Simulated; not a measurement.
# C4H6 (cyclobutene) at B2PLYP/def2-SVP

What is the electronic atomisation energy of C4H6 (cyclobutene) at B2PLYP/def2-SVP? 

The results are computed with an electronic-structure code.

## 1. The molecule

C4H6: 10 atoms, total charge 0, spin state singlet. As SMILES, `C1=CCC1`. Geometry: relaxed at PBE0-D4/def2-TZVP.

Bond lengths: C1–C2 1.334 Å, C2–C3 1.508 Å, C1–C4 1.508 Å, C3–C4 1.558 Å, C1–H5 1.084 Å, C2–H6 1.084 Å, C3–H7 1.093 Å, C3–H8 1.094 Å, C4–H9 1.093 Å, C4–H10 1.094 Å. Some angles: C1–C2–C3 94.3°, C2–C1–C4 94.3°, C2–C3–C4 85.7°, C1–C4–C3 85.7°, C1–C2–H6 133.5°, C3–C2–H6 132.2°, C2–C1–H5 133.5°, C4–C1–H5 132.2°, C2–C3–H7 115.8°, C2–C3–H8 115.8°.

## 2. The energy at B2PLYP/def2-SVP

molecule.yaml reads:

```yaml
basis:
  gaussian:
    orbitals: def2-SVP
crystal:
  periodic: [false, false, false]
  atoms:
    - symbol: C
      position_ang: [-0.330000, 1.010500, -0.386400]
    - symbol: C
      position_ang: [-1.095000, 0.121800, 0.249600]
    - symbol: C
      position_ang: [0.015700, -0.884200, 0.415100]
    - symbol: C
      position_ang: [0.909300, 0.154000, -0.327900]
    - symbol: H
      position_ang: [-0.516400, 1.994800, -0.800900]
    - symbol: H
      position_ang: [-2.137500, 0.111500, 0.547000]
    - symbol: H
      position_ang: [-0.118800, -1.833400, -0.110700]
    - symbol: H
      position_ang: [0.317500, -1.095900, 1.444600]
    - symbol: H
      position_ang: [1.737300, 0.553600, 0.264000]
    - symbol: H
      position_ang: [1.301000, -0.184000, -1.291300]
hamiltonian:
  xc: {name: B2PLYP}
correlation:
  frozen_orbitals: {C: 1, H: 0}
accuracy: high
output: {orbitals: {seedname: orbitals}}
```

Launch:

```bash
$ dft run molecule.yaml --threads 1 --pin off --max-ram 3480MiB --events-out events.jsonl --progress --plain --runs-dir runs
```

Output:

```text
Warning: RAYON_NUM_THREADS=1 ignored (pool sized by the plan → 1); use --threads N
Functional definition: B2PLYP
  name "B2PLYP"
  parameter a = 0.53
  parameter c = 0.27
  exchange = (1 - a)*b88_x + a*exact_x
  correlation = (1 - c)*lyp_c + c*(mp2_os + mp2_ss)
2113 factors; integrals over basis functions are off by at most 3.3e-9 eV
mean field evaluation 1: about -4227.5894 eV, gradient 3.7e1 eV
mean field evaluation 2: about -4227.5918 eV, gradient 3.7e1 eV
mean field evaluation 4: about -4231.1891 eV, gradient 1.8e0 eV
mean field evaluation 8: about -4231.1971 eV, gradient 1.6e-2 eV
mean field evaluation 16: about -4231.1971 eV, gradient 6.3e-7 eV
mean field -4231.19713560 eV, -155.4936267247 hartree, gradient 8.1e-8 eV, S^2 0.000000; 0 other end points of the search recorded, 0 dependent functions left out
4 core orbitals not correlated: weight in the atoms' cores, before any rotation towards them, 1.000 or more for the frozen orbitals, at most 0.000 for the correlated occupied ones
reference -4231.19716118 eV, -155.4936276649 hartree; 11, 11 occupied and 71, 71 virtual orbitals, 2113 factors
second order -18.05548027 eV of doubles, -0.00000000 eV of singles
Total energy: -4236.07214085 eV, -155.6727798635 hartree
```

Wall time 9 s (1 thread of Arm Neoverse V1, shared host); peak memory 0.27 GiB.

## 3. The C atom, same level

input.yaml reads:

```yaml
crystal:
  periodic: [false, false, false]
  atoms:
    - {symbol: C, position_ang: [0.000000, 0.000000, 0.000000]}
basis:
  gaussian: {orbitals: def2-SVP}
hamiltonian: {xc: {name: B2PLYP}}
correlation: {frozen_orbitals: {C: 1}}
total_charge: 0
magnetization: {spin_polarized: true, initial_magnetization: 2}
accuracy: high
```

Run the same way, it converges to -37.77593 Eh (log not shown).

## 4. The H atom, same level

molecule.yaml reads:

```yaml
crystal:
  periodic: [false, false, false]
  atoms:
    - {symbol: H, position_ang: [0.000000, 0.000000, 0.000000]}
basis:
  gaussian: {orbitals: def2-SVP}
magnetization: {spin_polarized: true, initial_magnetization: 1}
hamiltonian: {xc: {name: B2PLYP}}
correlation: {frozen_orbitals: {H: 0}}
accuracy: high
```

Run the same way, it converges to -0.49793 Eh (log not shown).

## 5. Results

Level: B2PLYP/def2-SVP, 4 core orbitals frozen.

| quantity | value |
| --- | --- |
| molecule: total energy | -155.67278 Eh |
| molecule: HOMO energy (SCF part's orbitals) | -8.01 eV |
| molecule: LUMO energy (SCF part's orbitals) | 2.23 eV |
| molecule: HOMO–LUMO gap (SCF part's orbitals) | 10.25 eV |
| C atom: total energy | -37.77593 Eh |
| C atom: ⟨S²⟩ | 2.004 |
| H atom: total energy | -0.49793 Eh |
| H atom: ⟨S²⟩ | 0.750 |
| electronic atomisation energy | 43.035 eV |

What this shows: Taking the molecule apart into free atoms costs 43.03 eV (4152 kJ/mol), before zero-point energy and without spin-orbit coupling.
